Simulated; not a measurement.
# SnPN3: a trial structure relaxed, part 2 of 2

Where does this trial cell of SnPN3 go when cell and atoms are let free?

DFT PBE, scalar-relativistic, plane waves, PAW. Earlier steps stand in the parts before.

## 4. Coarse relaxation, continued

The end of the coarse run is made exact in the group found at a tolerance of 0.06 Å and reduced to its primitive cell.

The input, input.yaml:

```yaml
crystal:
  lattice:
    - [3.6587872982, 0.0, 0.0]
    - [0.0, 3.6587872982, 0.0]
    - [0.0, 0.0, 3.6587872982]
  atoms:
    - { symbol: Sn, position: [0.0, 0.0, 0.0] }
    - { symbol: P, position: [0.5, 0.5, 0.5] }
    - { symbol: "N", position: [0.0, 0.5, 0.5] }
    - { symbol: "N", position: [0.5, 0.0, 0.5] }
    - { symbol: "N", position: [0.5, 0.5, 0.0] }
basis:
  ecutwfc: 420
kpoints:
  mp_grid: { grid: [6, 6, 6] }
hamiltonian:
  xc: pbe
scf:
  occupations: { method: gaussian, width: 0.1 }
  lower_state_search: "off"
output:
  forces: true
  stress: true
  eigenvalues: true
relax:
  adjacent_minimum: "off"
  f_tol: 0.04
  max_steps: 70
  cell: { stress_tol: 0.4 }
```

The run is started by

```
> dft run input.yaml --threads 1 --pin off --max-ram 2048MiB --backend cpu --events-out ev --progress --plain --runs-dir out
```

Standard output, shortened:

```text
Warning: RAYON_NUM_THREADS=1 ignored (pool sized by the plan → 1); use --threads N
[...]
Pseudopotentials: kind: paw
Pseudopotential: Sn, paw, valence charge 14, recommended cutoff 420 eV (normal), Sn.paw
Pseudopotential: P, paw, valence charge 5, recommended cutoff 420 eV (normal), P.paw
Pseudopotential: N, paw, valence charge 5, recommended cutoff 420 eV (normal), N.paw
Functional definition: PBE
[...]
Crystal: 5 atoms, lattice volume = 48.979 Å³
Basis set: ecut = 420 eV, 949 PW (Γ), exchange–correlation on 50×50×50 points (8 copies of the dense FFT grid, shifted against one another)
Bands: 22, of which v1, the nominal top of the filled ones, is band 17 counted from 1 (16 counted from 0)
Symmetry: 48 space group operations
Space group: Pm-3m (ITA 221), of the structure as read, at distance tolerance 3.7e-5 Å
k-points: 20 of 216
[...]
       -0.018058      -0.000000       0.000000
       -0.000000      -0.018058       0.000000
        0.000000       0.000000      -0.018058
  P = ⅓ Tr σ = -0.0181 GPa (-0.181 kbar)
--- Band table (eV; the first three rows and the last of 20) ---
[... band rows left out ...]
[...]
--- Relaxed structure (3 steps of the walk, 3 accepted, 1 SCFs on fresh bases) ---
  F+E_penalty+E_count = -7927.44616029 eV   max|allowed force component| = 1.367e-30 eV/Å   (the final SCF, on the basis selected at the relaxed cell)
  cell:  # Å, volume = 48.7528 Å³
    - [3.653142896614751, -1.0331811680827358e-33, 1.6049416203226965e-35]
    - [-1.0331811680827358e-33, 3.653142896614751, -4.012354050806741e-36]
    - [-1.6049416203226965e-35, -4.012354050806741e-36, 3.653142896614751]
  atoms:
    - { symbol: Sn, position: [-7.162397061660401e-37, 2.1590000711726084e-37, -5.483174785170516e-38] }
    - { symbol: P, position: [0.5, 0.5, 0.5] }
    - { symbol: N, position: [1.9191111742528762e-37, 0.5, 0.5] }
    - { symbol: N, position: [0.5, -5.825873207991992e-38, 0.5] }
    - { symbol: N, position: [0.5, 0.5, 2.227539756227714e-38] }
```

It took 5.8 s on 1 thread of Arm Neoverse V2, shared host; peak memory 0.32 GiB.

The steps of the relaxation:

```csv
step,energy from step 1 (eV/cell),largest force component (eV/Å),pressure (GPa),volume (Å³)
1,0.0000,0.0000,-0.88,48.98
2,-0.0009,0.0000,-0.42,48.86
3,-0.0015,0.0000,0.00,48.75
4,-0.0011,0.0000,-0.02,48.75
```

Step 1 is the start. Step 4 repeats the geometry before it on a plane-wave basis chosen anew for that cell, so its energy need not be comparable with the rows above.

|  | before | after | change |
| --- | --- | --- | --- |
| a (Å) | 3.659 | 3.653 | -0.2 % |
| b (Å) | 3.659 | 3.653 | -0.2 % |
| c (Å) | 3.659 | 3.653 | -0.2 % |
| volume (Å³/atom) | 9.80 | 9.75 | -0.5 % |
| shortest distance (Å) | 1.829 | 1.827 | -0.2 % |
| space group (0.01 Å) | Pm-3m | Pm-3m | same |

Forces and stress were held to the start's 48 operations: a distortion of lower symmetry was not tested.

## 5. Full relaxation

The end of the coarse run is made exact in the group found at a tolerance of 0.06 Å and reduced to its primitive cell.

The input, input.yaml:

```yaml
crystal:
  lattice:
    - [3.6531428966, 0.0, 0.0]
    - [0.0, 3.6531428966, 0.0]
    - [0.0, 0.0, 3.6531428966]
  atoms:
    - { symbol: Sn, position: [0.0, 0.0, 0.0] }
    - { symbol: P, position: [0.5, 0.5, 0.5] }
    - { symbol: "N", position: [0.0, 0.5, 0.5] }
    - { symbol: "N", position: [0.5, 0.0, 0.5] }
    - { symbol: "N", position: [0.5, 0.5, 0.0] }
basis:
  ecutwfc: 420
kpoints:
  mp_grid: { grid: [10, 10, 10] }
hamiltonian:
  xc: pbe
scf:
  occupations: { method: gaussian, width: 0.1 }
output:
  forces: true
  stress: true
  eigenvalues: true
  write_density: true
  write_potential: true
  elf: true
  volumetric_format: npy
relax:
  adjacent_minimum: "off"
  f_tol: 0.01
  max_steps: 80
  cell: { stress_tol: 0.05 }
```

The run is started by

```
> dft run input.yaml --threads 1 --pin off --max-ram 2048MiB --backend cpu --events-out ev --progress --plain --runs-dir out
```

Standard output:

```text
Warning: RAYON_NUM_THREADS=1 ignored (pool sized by the plan → 1); use --threads N
[... 10 set-up lines as earlier in the session ...]
Crystal: 5 atoms, lattice volume = 48.753 Å³
Basis set: ecut = 420 eV, 949 PW (Γ), exchange–correlation on 50×50×50 points (8 copies of the dense FFT grid, shifted against one another)
Bands: 22, of which v1, the nominal top of the filled ones, is band 17 counted from 1 (16 counted from 0)
[... 2 set-up lines as earlier in the session ...]
k-points: 56 of 1000
[... 10 set-up lines as earlier in the session ...]
SCF iter   1: F=—  HF=-7927.436032 eV  |F-HF|=—  |Δ(HF+E_count)|=         —  Δρ=1.21e-2  dr2=7.80e-2  ethr=1.77e-3  ⟨swp⟩=6.1  Hψ=6404  notcnv=0
preconditioner: auto → Kerker (q_TF=auto, 2.569 Å⁻¹)  [metal: Δε(μ)=0.032 eV  Ē_g=16.059 eV  σ=0.100 eV  W_gap=0.18  n_scr=18 (ndim 8)  ℏωp=31.0 eV  f_vac=0.000  D(μ)=2.37/eV (n_scr^D=18)]
SCF iter   2: F=—  HF=-7927.419162 eV  |F-HF|=—  |Δ(HF+E_count)|=   1.69e-2  Δρ=5.24e-3  dr2=1.56e-2  ethr=2.29e-4  ⟨swp⟩=1.0  Hψ=1680  notcnv=0
SCF iter   3: F=—  HF=-7927.415111 eV  |F-HF|=—  |Δ(HF+E_count)|=   4.05e-3  Δρ=1.08e-3  dr2=7.05e-4  ethr=4.59e-5  ⟨swp⟩=2.1  Hψ=1701  notcnv=0  defer=1
SCF iter   4: F=—  HF=-7927.414894 eV  |F-HF|=—  |Δ(HF+E_count)|=   2.17e-4  Δρ=2.59e-4  dr2=3.60e-5  ethr=2.07e-6  ⟨swp⟩=2.8  Hψ=2187  notcnv=0  defer=1
SCF iter   5: F=—  HF=-7927.414929 eV  |F-HF|=—  |Δ(HF+E_count)|=   3.47e-5  Δρ=6.98e-5  dr2=4.66e-6  ethr=1.06e-7  ⟨swp⟩=2.0  Hψ=1540  notcnv=0  defer=1
SCF iter   6: F=—  HF=-7927.414927 eV  |F-HF|=—  |Δ(HF+E_count)|=   1.56e-6  Δρ=1.71e-5  dr2=1.93e-7  ethr=1.37e-8  ⟨swp⟩=2.2  Hψ=1819  notcnv=0  defer=1
SCF iter   7: F=-7927.414927 eV  HF=-7927.414927 eV  |F-HF|=2.65e-9  |Δ(HF+E_count)|=   7.02e-8  Δρ=3.66e-6  dr2=4.19e-9  ethr=2.94e-10  ⟨swp⟩=11.2  Hψ=8682  notcnv=0
SCF 1 converged in 7 iterations: F = -7927.414927 eV  dr2 = 4.19e-9
relax step   1: F+E_penalty+E_count = -7927.41492720 eV  Δ(F+E_penalty+E_count) = +0.000e0 eV  max|allowed force component| = 9.913e-30 eV/Å  Δτ_max = 0.0000 Å  P = -2.168 GPa  Ω = 48.753 Å³  (7 SCF iters, dr2 threshold 1.00e-7 eV, accepted)
Crystal: 5 atoms, lattice volume = 48.463 Å³
[... 2 set-up lines as earlier in the session ...]
iter 1 solved again at ethr=3.18e-6 eV; its pass at ethr=3.10e-3 eV (dr2=1.08e-3 eV) is discarded
SCF iter   1: F=—  HF=-7927.419132 eV  |F-HF|=—  |Δ(HF+E_count)|=         —  Δρ=1.48e-3  dr2=1.10e-3  ethr=3.18e-6  ⟨swp⟩=1.9  Hψ=6417  notcnv=0
preconditioner: auto → Kerker (q_TF=auto, 2.572 Å⁻¹)  [metal: Δε(μ)=0.006 eV  Ē_g=16.102 eV  σ=0.100 eV  W_gap=0.03  n_scr=18 (ndim 8)  ℏωp=31.1 eV  f_vac=0.000  D(μ)=2.71/eV (n_scr^D=26)]
SCF iter   2: F=—  HF=-7927.418911 eV  |F-HF|=—  |Δ(HF+E_count)|=   2.21e-4  Δρ=6.88e-4  dr2=2.63e-4  ethr=3.18e-6  ⟨swp⟩=1.8  Hψ=1728  notcnv=0
SCF iter   3: F=—  HF=-7927.418887 eV  |F-HF|=—  |Δ(HF+E_count)|=   2.40e-5  Δρ=1.33e-4  dr2=1.15e-5  ethr=7.74e-7  ⟨swp⟩=2.1  Hψ=1701  notcnv=0
iter 4 did not close the SCF: its close was put off for the readings that it lacked (scf_convergence_deferred on its scf_iter line)
SCF iter   4: F=-7927.418884 eV  HF=-7927.418884 eV  |F-HF|=3.37e-7  |Δ(HF+E_count)|=   3.02e-6  Δρ=2.08e-5  dr2=4.46e-7  ethr=3.39e-8  ⟨swp⟩=2.7  Hψ=1860  notcnv=0
iter 5 did not close the SCF: its close was put off for the readings that it lacked (scf_convergence_deferred on its scf_iter line)
SCF iter   5: F=-7927.418884 eV  HF=-7927.418884 eV  |F-HF|=6.75e-9  |Δ(HF+E_count)|=   1.35e-7  Δρ=5.47e-6  dr2=7.88e-9  ethr=1.31e-9  ⟨swp⟩=2.9  Hψ=2432  notcnv=0
SCF iter   6: F=-7927.418884 eV  HF=-7927.418884 eV  |F-HF|=2.06e-10  |Δ(HF+E_count)|=   3.20e-9  Δρ=1.67e-6  dr2=1.03e-9  ethr=2.32e-11  ⟨swp⟩=6.8  Hψ=7629  notcnv=0
SCF 2 converged in 6 iterations: F = -7927.418884 eV  dr2 = 1.03e-9
relax step   2: F+E_penalty+E_count = -7927.41888377 eV  Δ(F+E_penalty+E_count) = -3.957e-3 eV  max|allowed force component| = 1.273e-29 eV/Å  Δτ_max = 0.0000 Å  P = -0.993 GPa  Ω = 48.463 Å³  energy of the carried Pulay correction = +1.097e-3 eV  (6 SCF iters, dr2 threshold 5.00e-7 eV, accepted)
Crystal: 5 atoms, lattice volume = 48.222 Å³
Basis set: ecut = 420 eV, 925 PW (Γ), exchange–correlation on 50×50×50 points (8 copies of the dense FFT grid, shifted against one another)
iter 1 solved again at ethr=2.34e-6 eV; its pass at ethr=3.10e-3 eV (dr2=7.97e-4 eV) is discarded
SCF iter   1: F=—  HF=-7927.420724 eV  |F-HF|=—  |Δ(HF+E_count)|=         —  Δρ=1.28e-3  dr2=8.12e-4  ethr=2.34e-6  ⟨swp⟩=1.8  Hψ=6334  notcnv=0
preconditioner: auto → Kerker (q_TF=auto, 2.574 Å⁻¹)  [metal: Δε(μ)=0.004 eV  Ē_g=16.143 eV  σ=0.100 eV  W_gap=0.02  n_scr=18 (ndim 8)  ℏωp=31.2 eV  f_vac=0.000  D(μ)=2.77/eV (n_scr^D=26)]
SCF iter   2: F=—  HF=-7927.420561 eV  |F-HF|=—  |Δ(HF+E_count)|=   1.63e-4  Δρ=5.93e-4  dr2=1.96e-4  ethr=2.34e-6  ⟨swp⟩=1.8  Hψ=1708  notcnv=0
SCF iter   3: F=—  HF=-7927.420548 eV  |F-HF|=—  |Δ(HF+E_count)|=   1.36e-5  Δρ=1.15e-4  dr2=8.58e-6  ethr=5.76e-7  ⟨swp⟩=2.1  Hψ=1688  notcnv=0
iter 4 did not close the SCF: its close was put off for the readings that it lacked (scf_convergence_deferred on its scf_iter line)
SCF iter   4: F=-7927.420545 eV  HF=-7927.420545 eV  |F-HF|=2.63e-7  |Δ(HF+E_count)|=   2.24e-6  Δρ=1.83e-5  dr2=3.42e-7  ethr=2.52e-8  ⟨swp⟩=2.6  Hψ=1873  notcnv=0
iter 5 did not close the SCF: its close was put off for the readings that it lacked (scf_convergence_deferred on its scf_iter line)
SCF iter   5: F=-7927.420545 eV  HF=-7927.420545 eV  |F-HF|=6.37e-9  |Δ(HF+E_count)|=   1.05e-7  Δρ=4.87e-6  dr2=6.10e-9  ethr=1.01e-9  ⟨swp⟩=2.6  Hψ=2302  notcnv=0
SCF iter   6: F=-7927.420545 eV  HF=-7927.420545 eV  |F-HF|=1.91e-11  |Δ(HF+E_count)|=   4.12e-9  Δρ=1.52e-6  dr2=7.37e-10  ethr=1.79e-11  ⟨swp⟩=6.4  Hψ=7477  notcnv=0
SCF 3 converged in 6 iterations: F = -7927.420545 eV  dr2 = 7.37e-10
relax step   3: F+E_penalty+E_count = -7927.42054536 eV  Δ(F+E_penalty+E_count) = -1.662e-3 eV  max|allowed force component| = 2.194e-30 eV/Å  Δτ_max = 0.0000 Å  P = +0.015 GPa  Ω = 48.222 Å³  energy of the carried Pulay correction = +2.019e-3 eV  (6 SCF iters, dr2 threshold 5.00e-7 eV, accepted)
Initial wavefunctions: pseudopotential atomic-orbital guess (no wavefunctions were taken with the density)
iter 1 solved again at ethr=1.51e-7 eV; its pass at ethr=3.10e-3 eV (dr2=5.13e-5 eV) is discarded
SCF iter   1: F=—  HF=-7927.418416 eV  |F-HF|=—  |Δ(HF+E_count)|=         —  Δρ=7.01e-5  dr2=3.70e-7  ethr=1.51e-7  ⟨swp⟩=3.0  Hψ=9351  notcnv=0
preconditioner: auto → Kerker (q_TF=auto, 2.574 Å⁻¹)  [metal: Δε(μ)=0.032 eV  Ē_g=16.151 eV  σ=0.100 eV  W_gap=0.18  n_scr=18 (ndim 8)  ℏωp=31.2 eV  f_vac=0.000  D(μ)=2.73/eV (n_scr^D=26)]
SCF iter   2: F=—  HF=-7927.418452 eV  |F-HF|=—  |Δ(HF+E_count)|=   3.67e-5  Δρ=3.52e-5  dr2=7.00e-8  ethr=1.09e-9  ⟨swp⟩=2.0  Hψ=2028  notcnv=0
SCF iter   3: F=—  HF=-7927.418452 eV  |F-HF|=—  |Δ(HF+E_count)|=   2.31e-7  Δρ=5.72e-6  dr2=2.74e-9  ethr=2.06e-10  ⟨swp⟩=2.0  Hψ=1904  notcnv=0
SCF iter   4: F=—  HF=-7927.418452 eV  |F-HF|=—  |Δ(HF+E_count)|=   5.85e-9  Δρ=6.63e-7  dr2=5.12e-11  ethr=8.05e-12  ⟨swp⟩=2.0  Hψ=2172  notcnv=0
iter 5 did not close the SCF: its close was put off for the readings that it lacked (scf_convergence_deferred on its scf_iter line)
SCF iter   5: F=-7927.418452 eV  HF=-7927.418452 eV  |F-HF|=3.64e-12  |Δ(HF+E_count)|=  4.55e-11  Δρ=1.47e-7  dr2=5.51e-12  ethr=1.00e-12  ⟨swp⟩=1.0  Hψ=1232  notcnv=0
SCF iter   6: F=-7927.418452 eV  HF=-7927.418452 eV  |F-HF|=0.00e0  |Δ(HF+E_count)|=  9.09e-13  Δρ=2.88e-8  dr2=3.51e-13  ethr=1.00e-12  ⟨swp⟩=5.1  Hψ=6109  notcnv=0
SCF 4 converged in 6 iterations: F = -7927.418452 eV  dr2 = 3.51e-13
relax step   4: F+E_penalty+E_count = -7927.41845246 eV  Δ(F+E_penalty+E_count) = +2.093e-3 eV  max|allowed force component| = 2.301e-30 eV/Å  Δτ_max = 0.0000 Å  P = -0.044 GPa  Ω = 48.222 Å³  stress off target by 4.44e-2 GPa  SCF on the basis re-selected at this cell (its energy is not comparable with the rows above)  (6 SCF iters)
basis re-selected at this cell: Δ(F+E_penalty+E_count) = +2.093e-3 eV, ΔP = -0.059 GPa vs the last step (what re-selecting the basis moved, of the pressure what is left beyond the Pulay correction that the steps carried, after the strain that the cell walked since its last selection, with what the two solves' SCF thresholds leave and, on support functions, any second-order correction that the steps lacked; it is no measure of the basis error at this ecutwfc). This SCF's stress stands 4.44e-2 GPa from its target on what of the cell is left free (relax.cell.stress_tol is 5.00e-2 GPa) and its largest allowed force component is 2.30e-30 eV/Å (relax.f_tol is 1.00e-2 eV/Å): within both
SCF converged after 6 iterations
Free energy (F): -7927.418452 eV
Harris-Foulkes:  -7927.418452 eV  (|F-HF|=0.00e0)
Internal energy: -7927.404814 eV  (E = F + TS)
E sigma→0 (E₀):  -7927.411633 eV
Entropy (-TS):   -0.013638 eV (-2.728 meV/atom)
Fermi energy:    13.891858 eV
--- Per-component energies (eV) ---
  E_band       = 81.349321
  E_kinetic    = 659.132578
  E_local      = -975.522248  (includes V_loc(G=0)·N_el)
  E_nonlocal   = 135.532864
  E_hartree    = 536.697420
  E_xc         = -626.874377
  E_vxc        = -389.938822  (∫ρ·V_xc dr)
  E_paw        = -5087.777496  (= ΣΔE_a)
  E_vpaw       = -421.250188  (= ΣTr[D̂ρ^β])
  E_aug_tail   = 0.000283  (compensation charges beyond the density's cutoff)
  E_ewald      = -2568.593840
  E_smearing   = -0.013638  (= −TS)
  E_closure    = 0.000000  (closes the sum)
  Σ components = -7927.418452   (vs F -7927.418452, Δ=0.00e0)
--- Forces (eV/Å), atoms counted from 1 ---
  atom   1  Sn     0.00000000    -0.00000000     0.00000000
  atom   2  P      0.00000000    -0.00000000     0.00000000
  atom   3  N      0.00000000     0.00000000     0.00000000
  atom   4  N      0.00000000     0.00000000    -0.00000000
  atom   5  N     -0.00000000    -0.00000000     0.00000000
  max |Σ_I F_I| component: 4.27e-30 eV/Å
--- Stress (GPa, compression-positive) ---
       -0.044400       0.000000       0.000000
        0.000000      -0.044400      -0.000000
        0.000000      -0.000000      -0.044400
  P = ⅓ Tr σ = -0.0444 GPa (-0.444 kbar)
--- Band table (eV; the first three rows and the last of 56) ---
  k-point 0: bands = ["-7.4197", "-7.4197", "-7.3158", "-7.3158", "-7.3158", "-6.1455", "0.7849", "0.7849", "4.7525", "4.7525", "4.7525", "8.3017", "12.3148", "12.3148", "12.3148", "12.6504", "12.6504", "12.6504", "15.0876", "22.3273", "22.3273", "22.3273"]
  k-point 1: bands = ["-7.4174", "-7.4126", "-7.3199", "-7.3199", "-7.3155", "-6.0656", "0.4529", "0.7869", "4.8167", "4.8167", "4.8656", "8.6805", "11.8418", "12.1755", "12.1755", "12.5634", "12.6096", "12.6096", "15.6211", "21.7479", "22.1202", "22.1202"]
  k-point 2: bands = ["-7.4111", "-7.3941", "-7.3306", "-7.3306", "-7.3148", "-5.8327", "-0.3340", "0.7920", "4.9961", "4.9961", "5.1706", "9.3678", "11.2577", "11.6619", "11.6619", "12.3478", "12.6850", "12.6850", "16.6580", "20.4319", "21.7107", "21.7107"]
  k-point 55: bands = ["-7.4563", "-7.4563", "-7.4563", "-7.2716", "-7.2716", "-1.2589", "-1.2589", "-1.2589", "-0.8316", "6.7303", "6.7303", "6.7303", "9.2055", "11.3504", "11.3504", "14.7472", "14.7472", "14.7472", "19.6156", "19.6156", "19.6156", "22.4022"]
--- Relaxed structure (3 steps of the walk, 3 accepted, 1 SCFs on fresh bases) ---
  F+E_penalty+E_count = -7927.41845246 eV   max|allowed force component| = 2.301e-30 eV/Å   (the final SCF, on the basis selected at the relaxed cell)
  cell:  # Å, volume = 48.2218 Å³
    - [3.6398300018818905, -1.1956815071404089e-33, 8.024708101613482e-36]
    - [-1.1956815071404089e-33, 3.6398300018818905, 0.0]
    - [8.024708101613482e-36, 0.0, 3.6398300018818905]
  atoms:
    - { symbol: Sn, position: [2.745823368099418e-38, 3.2263424558021623e-37, -1.3729116832885283e-37] }
    - { symbol: P, position: [0.5, 0.5, 0.5] }
    - { symbol: N, position: [2.7458233665537087e-38, 0.5, 0.5] }
    - { symbol: N, position: [0.5, 1.8534307725217378e-37, 0.5] }
    - { symbol: N, position: [0.5, 0.5, 3.4322792083711693e-38] }
```

Run time: 15 s. Hardware: 1 thread of Arm Neoverse V2, shared host; peak memory 0.35 GiB.

Relaxation path:

| step | E - E(step 1) (eV/cell) | largest force component (eV/Å) | pressure (GPa) | volume (Å³) |
| --- | --- | --- | --- | --- |
| 1 | 0.0000 | 0.0000 | -2.17 | 48.75 |
| 2 | -0.0040 | 0.0000 | -0.99 | 48.46 |
| 3 | -0.0056 | 0.0000 | 0.02 | 48.22 |
| 4 | -0.0035 | 0.0000 | -0.04 | 48.22 |

Step 1 is the start. Step 4 repeats the geometry before it on a plane-wave basis chosen anew for that cell, so its energy need not be comparable with the rows above.

|  | before | after | change |
| --- | --- | --- | --- |
| a (Å) | 3.653 | 3.640 | -0.4 % |
| b (Å) | 3.653 | 3.640 | -0.4 % |
| c (Å) | 3.653 | 3.640 | -0.4 % |
| volume (Å³/atom) | 9.75 | 9.64 | -1.1 % |
| shortest distance (Å) | 1.827 | 1.820 | -0.4 % |
| space group (0.01 Å) | Pm-3m | Pm-3m | same |

The run keeps the 48 symmetry operations of the start, so it could not have lowered the symmetry.

Density in a lattice plane of the grid's cell (edges 3.64 and 3.64 Å, at 0.500 of the third edge), which holds P and N.

Ten even steps from ' ' (0.07 e/Å³) to '@' (3.63 e/Å³):
```
            ..::--++%%@@@@@@%%++--::..          
              ..::==**##%%##**==::..            
              ....::==++++++==::....            
                ..::::------::::..              
....            ....::::::::::....            ..
::::......      ......::::::......      ......::
++==--::::..............................::::--==
%%##**==--::..........      ..........::--==**##
@@@@%%**==--::::....          ....::::--==**%%@@
@@@@%%**==--::::....          ....::::--==**%%@@
@@@@%%**==--::::....          ....::::--==**%%@@
%%##**==--::..........      ..........::--==**##
++==--::::..............................::::--==
::::......      ......::::::......      ......::
....            ....::::::::::....            ..
                ..::::------::::..              
              ....::==++++++==::....            
              ..::==**##%%##**==::..            
            ..::--++%%@@@@@@%%++--::..          
            ..::==**@@@@@@@@@@**==::..          
```
Columns run along the first of these edges and rows up along the second, over one cell in 24 and 20 even steps from the bottom left corner. Atoms in the plane (fractional): P at (0.50, 0.50), N at (0.00, 0.50), N at (0.50, 0.00).

ELF in the same plane.

Values, 12 rows by 12 columns:
```
0.08 0.08 0.17 0.52 0.77 0.67 0.49 0.67 0.77 0.52 0.17 0.08
0.23 0.17 0.11 0.26 0.62 0.80 0.83 0.80 0.62 0.26 0.11 0.17
0.65 0.52 0.26 0.18 0.41 0.74 0.83 0.74 0.41 0.18 0.26 0.52
0.79 0.77 0.62 0.41 0.42 0.54 0.62 0.54 0.42 0.41 0.62 0.77
0.47 0.67 0.80 0.74 0.54 0.10 0.03 0.10 0.54 0.74 0.80 0.67
0.11 0.49 0.83 0.83 0.62 0.03 0.01 0.03 0.62 0.83 0.83 0.49
0.47 0.67 0.80 0.74 0.54 0.10 0.03 0.10 0.54 0.74 0.80 0.67
0.79 0.77 0.62 0.41 0.42 0.54 0.62 0.54 0.42 0.41 0.62 0.77
0.65 0.52 0.26 0.18 0.41 0.74 0.83 0.74 0.41 0.18 0.26 0.52
0.23 0.17 0.11 0.26 0.62 0.80 0.83 0.80 0.62 0.26 0.11 0.17
0.08 0.08 0.17 0.52 0.77 0.67 0.49 0.67 0.77 0.52 0.17 0.08
0.05 0.08 0.23 0.65 0.79 0.47 0.11 0.47 0.79 0.65 0.23 0.08
```
Columns run along the first of these edges and rows up along the second, over one cell in 12 and 12 even steps from the bottom left corner. Atoms in the plane (fractional): P at (0.50, 0.50), N at (0.00, 0.50), N at (0.50, 0.00).

Both are smooth fields of the valence electrons: close to the nuclei they are not physical.

The highest ELF values outside the cores: 0.85 on the N–P line, 0.8 Å from N; 0.82 in the shell around N, 0.7 Å from N.

## 6. Outcome

This closing draws on all 2 parts. Changes of volume or cell count from the first structure of part 1.

| quantity | value |
| --- | --- |
| symmetry at the end (tolerance 0.05 Å) | space group Pm-3m (No. 221) |
| conventional cell | a = 3.640 Å, b = 3.640 Å, c = 3.640 Å, α = 90.00°, β = 90.00°, γ = 90.00° |
| volume | 9.64 Å³/atom |
| energy over the elements (uncorrected; H, N, O, F and Cl as molecules), grey Sn, black P | +0.90 eV/atom |
| gap on the mesh | none (metal) |

**Reading.** The space group Pm-3m (No. 221) is kept, and the volume per atom shrinks by 33.7 % from the first guess. With a positive formation energy it can't be a ground state. No finished test with a distortion of lower symmetry is shown, so the end may be a saddle point.
